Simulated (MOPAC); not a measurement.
# PM6 run of GeH2S2F2 (SMILES [F][Ge]([F])([SH])[SH])

What is the vertical ionisation energy of GeH2S2F2 at PM6? 

The calculation is run with MOPAC 23.2.5.

1 further run of the same task is left out (set aside as unsound or not needed).

## (1) The molecule

The species is GeH2S2F2 (7 atoms), meant as a singlet with charge 0. As SMILES, `[F][Ge]([F])([SH])[SH]`. The shape was relaxed beforehand at PM6. This is one conformer, not always the lowest.

Bond lengths: F1–Ge2 1.717 Å, Ge2–F3 1.717 Å, Ge2–S4 2.173 Å, Ge2–S5 2.173 Å, S4–H6 1.361 Å, S5–H7 1.361 Å. Angles: F1–Ge2–F3 105.9°, F1–Ge2–S4 104.6°, F1–Ge2–S5 110.0°, F3–Ge2–S4 110.0°, F3–Ge2–S5 104.6°, S4–Ge2–S5 120.9°, Ge2–S4–H6 99.9°, Ge2–S5–H7 99.9°.

## (2) The harmonic vibrations at PM6

File run.mop:

```
PM6 THERMO(298,398,100) FORCE AUX(PRECISION=6) T=10M THREADS=1
F2GeH2S2

F      0.851848 1    -1.471089 1     1.102717 1
Ge     0.169500 1    -0.301112 1     0.046991 1
F     -0.886308 1    -1.167029 1    -0.994452 1
S     -0.977574 1     1.007629 1     1.348109 1
S      1.702723 1     0.498810 1    -1.268511 1
H     -0.958853 1     0.272575 1     2.493636 1
H      1.406188 1    -0.178025 1    -2.411624 1
```

The run is started by

```bash
$ mopac run.mop
```

run.out:

```text
MOPAC v23.2.5
PM6 CALCULATION RESULTS
[...]
           Empirical Formula: H2 F2 Ge S2  =     7 atoms
      MOLECULAR POINT GROUP   :   C2
[...]
 DIPOLE           X         Y         Z       TOTAL
 POINT-CHG.     0.559    -0.711     0.006     0.904
 HYBRID         0.231    -0.314    -0.002     0.390
 SUM            0.790    -1.025     0.004     1.294
          GRADIENT NORM =   0.07737
[...]
          ZERO POINT ENERGY      14.096 KCAL/MOL
[...]
 FREQUENCY            86.98         Ge2 -- S 5         +40.4% (205.1%)      0.4%
[...]
 FREQUENCY           115.62         Ge2 -- S 5         +26.8% (104.1%)      0.1%
[...]
 FREQUENCY           741.69         S 5 -- H 7         +47.7% ( 69.4%)      1.0%
[...]
 FREQUENCY           747.03         S 4 -- H 6         +48.4% ( 69.5%)      1.1%
[...]
 FREQUENCY          2633.35         S 5 -- H 7         +50.2% ( 70.9%)     99.9%
[...]
 FREQUENCY          2634.34         S 4 -- H 6         +50.2% ( 70.8%)    100.0%
[...]
   TEMP. (K)   PARTITION FUNCTION   H.O.F.    ENTHALPY  HEAT CAPACITY ENTROPY
                                   KCAL/MOL   CAL/MOLE    CAL/K/MOL  CAL/K/MOL
 298.00  VIB.     0.3256D+03                  3592.4460    19.5545    23.5526
         ROT.     0.1716D+06                   888.2803     2.9808    26.9329
         INT.     0.5589D+08                  4480.7263    22.5353    50.4855
         TRA.     0.2271D+28                  1480.4672     4.9680    41.4131
         TOT.                     -164.549    5961.1935    27.5033    91.8986
 298.00  VIB.     0.3256D+03                  3592.4460    19.5545    23.5526
         ROT.     0.1716D+06                   888.2803     2.9808    26.9329
[...]
           FORCE CONSTANT IN CARTESIAN COORDINATES (Millidynes/A)
    ATOM   CHEMICAL       X               Y               Z
   NUMBER   SYMBOL  FORCE CONSTANT  FORCE CONSTANT  FORCE CONSTANT
      1       F        3.760142        0.154305        0.161422
      2      Ge        4.621422        4.386945        4.089911
      3       F        0.420997        3.493513        0.161358
      4       S        3.692173        0.581587        2.823046
      5       S        0.608641        3.665951        2.822214
      6       H        3.166589        0.067262        1.085305
      7       H        0.291310        2.939683        1.088164
[...]
 * JOB ENDED NORMALLY *
[...]
```

Run time: 0.16 s. Hardware: 1 thread of Arm Neoverse V1, shared host.

## (3) The doublet cation: the energy at PM6

File job.mop:

```
PM6 UHF CHARGE=1 DOUBLET DISP 1SCF AUX(PRECISION=9) THREADS=1
PM6 energy

F 0.851848 1 -1.471089 1 1.102717 1
Ge 0.169500 1 -0.301112 1 0.046991 1
F -0.886308 1 -1.167029 1 -0.994452 1
S -0.977574 1 1.007629 1 1.348109 1
S 1.702723 1 0.498810 1 -1.268511 1
H -0.958853 1 0.272575 1 2.493636 1
H 1.406188 1 -0.178025 1 -2.411624 1
```

The run is started by

```bash
$ mopac job.mop
```

job.out:

```text
MOPAC v23.2.5
PM6 CALCULATION RESULTS
[...]
           Empirical Formula: H2 F2 Ge S2  =     7 atoms
      MOLECULAR POINT GROUP   :   C2
[...]
     SCF FIELD WAS ACHIEVED
[...]
                              SUM =         60.28594 KCAL/MOL = FINAL HEAT OF FORMATION
          TOTAL ENERGY            =      -1392.15033 EV
          ELECTRONIC ENERGY       =      -3366.12024 EV
          CORE-CORE REPULSION     =       1973.96991 EV
          COSMO AREA              =        137.08 SQUARE ANGSTROMS
          COSMO VOLUME            =        130.19 CUBIC ANGSTROMS
          IONIZATION POTENTIAL    =         14.299443 EV
          ALPHA SOMO LUMO (EV)    =        -14.299 -7.027
          BETA  SOMO LUMO (EV)    =        -14.300 -9.228
          NO. OF ALPHA ELECTRONS  =         16
          NO. OF BETA  ELECTRONS  =         15
          MOLECULAR WEIGHT        =        176.7226         POINT GROUP:  C2
[...]
                             CARTESIAN COORDINATES
   1    F        0.851848000    -1.471089000     1.102717000
   2   Ge        0.169500000    -0.301112000     0.046991000
   3    F       -0.886308000    -1.167029000    -0.994452000
   4    S       -0.977574000     1.007629000     1.348109000
   5    S        1.702723000     0.498810000    -1.268511000
   6    H       -0.958853000     0.272575000     2.493636000
   7    H        1.406188000    -0.178025000    -2.411624000
           Empirical Formula: H2 F2 Ge S2  =     7 atoms
      MOLECULAR POINT GROUP   :   C2
[...]
              NET ATOMIC CHARGES AND DIPOLE CONTRIBUTIONS
  ATOM NO.   TYPE          CHARGE      No. of ELECS.   s-Pop       p-Pop       d-Pop
    1          F          -0.431078        7.4311     1.96320     5.46788
    2         Ge           1.395461        2.6045     1.13649     1.46805
    3          F          -0.437467        7.4375     1.96344     5.47403
    4          S          -0.296120        6.2961     1.93062     4.21639     0.14911
    5          S           0.295295        5.7047     1.90559     3.62204     0.17707
    6          H           0.246719        0.7533     0.75328
    7          H           0.227190        0.7728     0.77281
 DIPOLE           X         Y         Z       TOTAL
 POINT-CHG.     4.478     3.524    -3.492     6.683
 HYBRID         0.066     0.478     0.074     0.488
 SUM            4.543     4.002    -3.418     6.953
[...]
                    (S**2)  =    0.760976
[...]
 * JOB ENDED NORMALLY *
[...]
```

Run time: 0.08 s. Hardware: 1 thread of Arm Neoverse V1, shared host.

## (4) Results

Level: PM6.

| quantity | value |
| --- | --- |
| run 2, PM6: heat of formation | -164.5 kcal/mol |
| run 2, PM6: lowest harmonic wavenumber | 87 cm⁻¹ |
| run 2, PM6: highest harmonic wavenumber | 2634 cm⁻¹ |
| run 2, PM6: zero-point energy | 59.0 kJ/mol |
| doublet cation: total energy | -51.16058 Eh |
| doublet cation: HOMO energy (over α and β) | -14.30 eV |
| doublet cation: LUMO energy (over α and β) | -9.23 eV |
| doublet cation: heat of formation | 60.3 kcal/mol |
| doublet cation: ⟨S²⟩ | 0.761 |
| vertical ionisation energy (to the doublet cation) | 9.750 eV |

**Reading.** Removing an electron at fixed nuclei costs 9.75 eV (941 kJ/mol). All 15 modes (run 2, PM6) are real, so the shape is a minimum at this level.
